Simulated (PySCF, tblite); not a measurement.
# CH₁₁GeNSi₃: geometry, infrared bands and NMR shifts

Aim: predict the infrared bands and NMR shifts of CH₁₁GeNSi₃ (`[SiH3]C1[SiH2][N]([GeH3])[SiH2]1`).

The runs use tblite 0.8.0 and PySCF 2.14.0, with density-fitted response routines of our own; the level of theory stands in each step. All values are computed, except where a source is named. Atoms are numbered from 0 throughout.

**1. The molecule as given**

17 atoms, charge 0, multiplicity 1; geometry from: force field or distance geometry start.

Bonds of the start (Å): Si0–C1 1.87, C1–Si2 1.88, Si2–N3 1.80, N3–Ge4 1.88, N3–Si5 1.80, Si5–C1 1.86, Si0–H6 1.46, Si0–H7 1.47, Si0–H8 1.47, C1–H9 1.10, Si2–H10 1.47, Si2–H11 1.47, Ge4–H12 1.54, Ge4–H13 1.54, Ge4–H14 1.54, Si5–H15 1.46, Si5–H16 1.47.

**2. Geometry optimisation with GFN2-xTB**

Job settings and geometry (Å):

```
{"job": {"kind": "relax", "xc": "GFN2-xTB", "basis": "xTB"}, "charge": 0, "multiplicity": 1}
Si    -2.226200    -0.401900     0.073700
C     -1.023600     0.935500    -0.429600
Si     0.258700     1.249700     0.903100
N      1.528900     0.629900    -0.204800
Ge     2.123600    -1.011700     0.498400
Si     0.337000     0.274900    -1.505400
H     -1.523400    -1.577700     0.579100
H     -3.029800    -0.777400    -1.092700
H     -3.116500     0.118900     1.126100
H     -1.487800     1.856200    -0.810400
H      0.425200     2.690700     1.137900
H      0.052700     0.426100     2.106500
H      3.025400    -1.705400    -0.545800
H      2.944700    -0.755400     1.781000
H      0.924300    -1.928300     0.824100
H      0.571900     1.145000    -2.653600
H      0.207800    -1.156900    -1.797600
```

Launch:

```console
$ OMP_NUM_THREADS=1 python probes_run.py task.json out
```

This one command runs all jobs of the session in turn.

What it wrote:

```text
step      E/eV     max force
  0    -483.80946    1.329
  1    -483.88241    1.058
  2    -483.94969    0.532
  3    -483.98926    0.523
  4    -484.02225    0.476
  5    -484.04776    0.370
  6    -484.07285    0.534
  7    -484.10345    0.578
  8    -484.13954    0.516
  9    -484.16852    0.374
 10    -484.18617    0.251
 11    -484.19650    0.215
 12    -484.20711    0.253
 13    -484.21934    0.297
 14    -484.23034    0.275
 15    -484.23881    0.240
 16    -484.24620    0.229
 17    -484.25538    0.280
 18    -484.26674    0.263
 19    -484.27773    0.242
 20    -484.28581    0.185
 21    -484.29106    0.167
 22    -484.29511    0.187
 23    -484.29922    0.168
 24    -484.30328    0.183
 25    -484.30691    0.143
 26    -484.30983    0.130
 27    -484.31202    0.125
 28    -484.31372    0.094
 29    -484.31519    0.079
 30    -484.31660    0.074
 31    -484.31794    0.077
 32    -484.31902    0.062
 33    -484.31991    0.068
 34    -484.32090    0.075
 35    -484.32211    0.090
 36    -484.32335    0.098
 37    -484.32431    0.073
 38    -484.32506    0.065
 39    -484.32596    0.084
 40    -484.32743    0.098
 41    -484.32948    0.109
 42    -484.33137    0.090
 43    -484.33272    0.098
 44    -484.33401    0.105
 45    -484.33592    0.121
 46    -484.33962    0.163
 47    -484.34601    0.212
 48    -484.35386    0.234
 49    -484.36117    0.177
 50    -484.36688    0.166
 51    -484.36960    0.155
 52    -484.37274    0.148
 53    -484.37535    0.126
 54    -484.38323    0.162
 55    -484.39038    0.236
 56    -484.39982    0.258
 57    -484.40745    0.186
 58    -484.41326    0.144
 59    -484.41574    0.149
 60    -484.41858    0.140
 61    -484.42100    0.160
 62    -484.42314    0.107
 63    -484.42475    0.097
 64    -484.42595    0.080
 65    -484.42688    0.088
 66    -484.42801    0.083
 67    -484.42880    0.087
 68    -484.42937    0.061
 69    -484.42974    0.049
 70    -484.43005    0.042
 71    -484.43044    0.058
 72    -484.43100    0.076
 73    -484.43173    0.080
 74    -484.43239    0.058
 75    -484.43281    0.037
 76    -484.43308    0.040
 77    -484.43338    0.046
 78    -484.43379    0.066
 79    -484.43419    0.065
 80    -484.43445    0.041
 81    -484.43459    0.046
 82    -484.43473    0.036
 83    -484.43493    0.036
 84    -484.43511    0.027
 85    -484.43520    0.016
 86    -484.43524    0.012
 87    -484.43526    0.012
 88    -484.43529    0.012
 89    -484.43532    0.010
```

The steps of the relaxation: (not every step is listed)

```tsv
step	energy from step 0 (eV)	largest force (eV/Å)
0	0.0000	1.3285
1	-0.0729	1.0581
2	-0.1402	0.5324
3	-0.1798	0.5232
4	-0.2128	0.4760
5	-0.2383	0.3702
6	-0.2634	0.5341
7	-0.2940	0.5783
8	-0.3301	0.5164
15	-0.4293	0.2404
22	-0.4857	0.1870
29	-0.5057	0.0793
36	-0.5139	0.0979
43	-0.5233	0.0977
50	-0.5574	0.1663
57	-0.5980	0.1859
64	-0.6165	0.0801
71	-0.6210	0.0576
78	-0.6243	0.0661
84	-0.6257	0.0275
85	-0.6257	0.0159
86	-0.6258	0.0123
87	-0.6258	0.0122
88	-0.6258	0.0117
89	-0.6259	0.0098
```

Close pairs (by a distance rule), those that changed most:

```tsv
bond	before (Å)	after (Å)	change (Å)
N3–Ge4	1.882	1.806	-0.076
C1–Si5	1.856	1.915	+0.059
N3–Si5	1.800	1.753	-0.046
Ge4–H13	1.544	1.499	-0.045
Ge4–H12	1.544	1.499	-0.045
Si2–N3	1.796	1.753	-0.043
C1–Si2	1.876	1.916	+0.040
Ge4–H14	1.544	1.506	-0.038
```

The end geometry stands in the next job.

**3. Vibrational analysis with GFN2-xTB**

Job settings and geometry (Å):

```
{"job": {"kind": "ir", "xc": "GFN2-xTB", "basis": "xTB"}, "charge": 0, "multiplicity": 1}
Si    -2.817612     0.007230    -0.112511
C     -1.122422     0.794398    -0.367333
Si     0.095441     0.833033     1.111404
N      1.195907    -0.040961     0.063102
Ge     2.799915    -0.786605     0.427926
Si     0.191354    -0.176621    -1.367396
H     -2.713652    -1.344380     0.443876
H     -3.523842    -0.068305    -1.398063
H     -3.610164     0.832322     0.808374
H     -1.282425     1.790679    -0.779480
H      0.643376     2.138554     1.491921
H     -0.276412     0.068660     2.304974
H      3.591544    -0.864946    -0.843015
H      3.502259     0.064880     1.442476
H      2.643043    -2.175571     0.988102
H      0.797694     0.506023    -2.514063
H     -0.121002    -1.566359    -1.710204
```

What it wrote:

```text
mode    cm-1     km/mol
  1      36.8      0.09
  2      40.1      0.02
  3      95.2      0.08
  4     110.4      0.05
  5     128.5      5.38
  6     166.9      0.22
  7     187.1      0.64
  8     268.0      2.44
  9     420.8     18.17
 10     434.1      1.01
 11     448.7     11.49
 12     497.7     19.66
 13     508.6      5.34
 14     512.7      7.66
 15     519.0     11.23
 16     532.0     36.19
 17     554.5    184.13
 18     577.0     13.28
 19     637.0    139.26
 20     708.0    321.25
 21     716.7     32.09
 22     763.6    731.77
 23     780.2    404.36
 24     789.8    169.39
 25     790.0    164.52
 26     798.0    349.74
 27     808.7     32.38
 28     820.5    331.19
 29     839.1    414.13
 30     876.2    159.91
 31     901.0    369.01
 32     957.7    211.35
 33     998.7     97.90
 34    1079.8    108.35
 35    1915.8    203.84
 36    1987.9    419.78
 37    2029.4    424.38
 38    2202.2     99.48
 39    2207.9    563.49
 40    2210.8    231.92
 41    2217.2    477.54
 42    2236.7    128.81
 43    2240.4    570.52
 44    2243.8    426.62
 45    2952.5     39.26
```

The strongest bands and the atoms that carry them (share of the mass-weighted mode):

```tsv
cm⁻¹	km/mol	atoms
764	731.8	H12 32 %, H13 32 %, H14 20 %
839	414.1	H14 47 %, H13 19 %, H12 18 %
1988	419.8	H14 37 %, H12 32 %, H13 30 %
2029	424.4	H13 50 %, H12 48 %
2208	563.5	H15 23 %, H16 20 %, H8 17 %, H10 16 %
2217	477.5	H8 42 %, H7 35 %
2240	570.5	H16 33 %, H15 32 %, H11 16 %
2244	426.6	H6 68 %, H16 17 %
```

**4. Nuclear shieldings: PBE0/pcSseg-1**

Settings changed since step 3:

```diff
@@ -1,2 +1,2 @@
-{"job": {"kind": "ir", "xc": "GFN2-xTB", "basis": "xTB"}, "charge": 0, "multiplicity": 1}
+{"job": {"kind": "nmr", "xc": "PBE0", "basis": "pcSseg-1"}, "charge": 0, "multiplicity": 1}
 Si    -2.817612     0.007230    -0.112511
```

Method: GIAO PBE0/pcSseg-1 NMR shielding, non-relativistic, gas phase.

What it wrote:

```text
coarse grid: 64144 points
cycle   1  E = -3043.8706826538  dE = -2.842e-01  |g| = 1.016e+00  |ddm| = 3.926e+00
cycle   2  E = -3043.7157657638  dE =  1.549e-01  |g| = 1.259e+00  |ddm| = 1.614e+00
cycle   3  E = -3043.9693483503  dE = -2.536e-01  |g| = 2.467e-01  |ddm| = 1.292e+00
cycle   4  E = -3043.9826130850  dE = -1.326e-02  |g| = 6.616e-02  |ddm| = 2.823e-01
cycle   5  E = -3043.9831723663  dE = -5.593e-04  |g| = 1.689e-02  |ddm| = 6.415e-02
cycle   6  E = -3043.9832422331  dE = -6.987e-05  |g| = 4.672e-03  |ddm| = 2.150e-02
cycle   7  E = -3043.9832465851  dE = -4.352e-06  |g| = 1.084e-03  |ddm| = 4.035e-03
final grid: 130112 points
cycle   8  E = -3043.9832977109  dE =  1.021e-08  |g| = 1.206e-03  |ddm| = 2.503e-03
cycle   9  E = -3043.9832974266  dE =  2.843e-07  |g| = 1.640e-03  |ddm| = 2.437e-03
cycle  10  E = -3043.9832980205  dE = -5.939e-07  |g| = 2.310e-04  |ddm| = 1.493e-03
cycle  11  E = -3043.9832980318  dE = -1.125e-08  |g| = 3.908e-05  |ddm| = 2.366e-04
cycle  12  E = -3043.9832980320  dE = -2.792e-10  |g| = 6.360e-06  |ddm| = 4.273e-05
converged SCF energy = -3043.9832980320

GIAO shielding tensors (ppm)
atom      isotropic    diamagn.    paramagn.     s11        s22        s33       span
  0 Si     423.439     879.265    -455.826    397.197    403.383    469.738     72.541
  1 C      192.155     264.804     -72.649    156.036    209.438    210.992     54.957
  2 Si     358.741     882.407    -523.666    327.761    331.061    417.401     89.639
  3 N      258.380     335.465     -77.085    241.189    246.949    287.002     45.813
  4 Ge    1486.151    2754.211   -1268.060   1375.428   1409.271   1673.754    298.327
  5 Si     358.772     882.416    -523.644    327.703    331.034    417.580     89.877
  6 H       27.496      29.111      -1.615     24.069     26.343     32.077      8.008
  7 H       27.593      28.343      -0.750     23.925     25.412     33.441      9.517
  8 H       27.593      28.344      -0.750     23.925     25.413     33.442      9.517
  9 H       30.775      32.866      -2.091     25.602     29.047     37.675     12.074
 10 H       26.127      30.702      -4.575     22.657     24.164     31.559      8.903
 11 H       26.313      31.208      -4.895     22.981     24.862     31.096      8.114
 12 H       27.449      28.289      -0.840     20.443     23.224     38.682     18.239
 13 H       27.453      28.296      -0.842     20.443     23.230     38.687     18.243
 14 H       27.210      28.468      -1.257     20.137     22.942     38.552     18.414
 15 H       26.132      30.711      -4.578     22.663     24.170     31.564      8.901
 16 H       26.318      31.217      -4.899     22.986     24.868     31.099      8.113
```

It took 43 s on 1 thread of Arm Neoverse V1, shared host; peak memory 0.91 GiB.

The references, computed at this level on geometries of the same kind, shield at (ppm): 1H TMS 31.72, 13C TMS 186.9, 29Si TMS 349.2, 15N NH3 267.7, 73Ge GeMe4 1331. Their shielding less the atom's gives the shift. The references are single molecules in the gas phase, so shifts against H2O, NH3, PH3, H3PO4 or CFCl3 are not on the usual liquid scales and can be off by tens of ppm. Atoms listed in one row are averaged.

```tsv
atoms	environment	σ (ppm)	δ (ppm)
C1	sp3 CH bonded to 3 Si	192.2	-5.2
H10, H15	hydrogen on a silicon bonded to C, N, in a 4-membered ring	26.13	5.59
H11, H16	hydrogen on a silicon bonded to C, N, in a 4-membered ring	26.32	5.40
H12, H13, H14	hydrogen on a germanium bonded to N	27.37	4.35
H6, H7, H8	hydrogen on a silicon bonded to C	27.56	4.16
H9	hydrogen on an sp3 CH bonded to 3 Si	30.77	0.94
Si2, Si5	silicon bonded to C, N, 2 H, in a 4-membered ring	358.8	-9.6
Si0	silicon bonded to C, 3 H	423.4	-74.3
N3	nitrogen bonded to Ge, 2 Si, in a 4-membered ring	258.4	9.3
Ge4	germanium bonded to N, 3 H	1486	-155
```

The run also stored atomic charges by several schemes (e):

```tsv
atoms	Mulliken	IAO	Hirshfeld	ESP fit
Si0	0.52	0.60	0.30	0.38
C1	-1.09	-0.94	-0.28	-0.57
Si2, Si5	0.83	0.90	0.37	0.60
N3	-1.10	-1.00	-0.36	-0.54
Ge4	0.49	0.61	0.34	0.31
```

Mayer bond orders: Si0–C1 0.90, C1–Si2 0.87, Si2–N3 0.92, N3–Ge4 0.80, N3–Si5 0.92, Si5–C1 0.87.

Ring of atoms C1, Si2, N3, Si5: NICS(0) -3.3, NICS(1) -1.3, NICS(1)zz 3.6 ppm (means of both faces).

**5. Summary of results**

| quantity | value |
| --- | --- |
| strongest single infrared mode (GFN2-xTB) | 764 cm⁻¹, 732 km/mol |
| zero-point energy (GFN2-xTB) | 62.5 kcal/mol |
| 13C shifts against TMS (PBE0/pcSseg-1) | -5.2 ppm |
| 1H shifts against TMS (PBE0/pcSseg-1, means over atoms taken as alike) | 5.59, 5.40, 4.35, 4.16, 0.94 ppm |
| 29Si shifts against TMS (PBE0/pcSseg-1, means over atoms taken as alike) | -9.6, -74.3 ppm |
| 15N shifts against NH3 (PBE0/pcSseg-1) | 9.3 ppm |
| 73Ge shifts against GeMe4 (PBE0/pcSseg-1) | -155 ppm |

**Reading.** Relaxing lowered the energy by 0.626 eV in 89 steps; the close pair that moved most is N3–Ge4, from 1.882 to 1.806 Å. No mode is imaginary among the 45: a minimum at this level. The strongest single mode, at 764 cm⁻¹, is carried by H12, H13, H14. GFN2-xTB is a fitted tight-binding method: band positions and strengths are rough. Its intensities can rank the bands wrongly. At PBE0/pcSseg-1: The largest span, 298 ppm, is at Ge4, where the paramagnetic term is -1268 ppm. Spin-orbit coupling is left out, which matters for shieldings and couplings at and beside the heavy atoms.
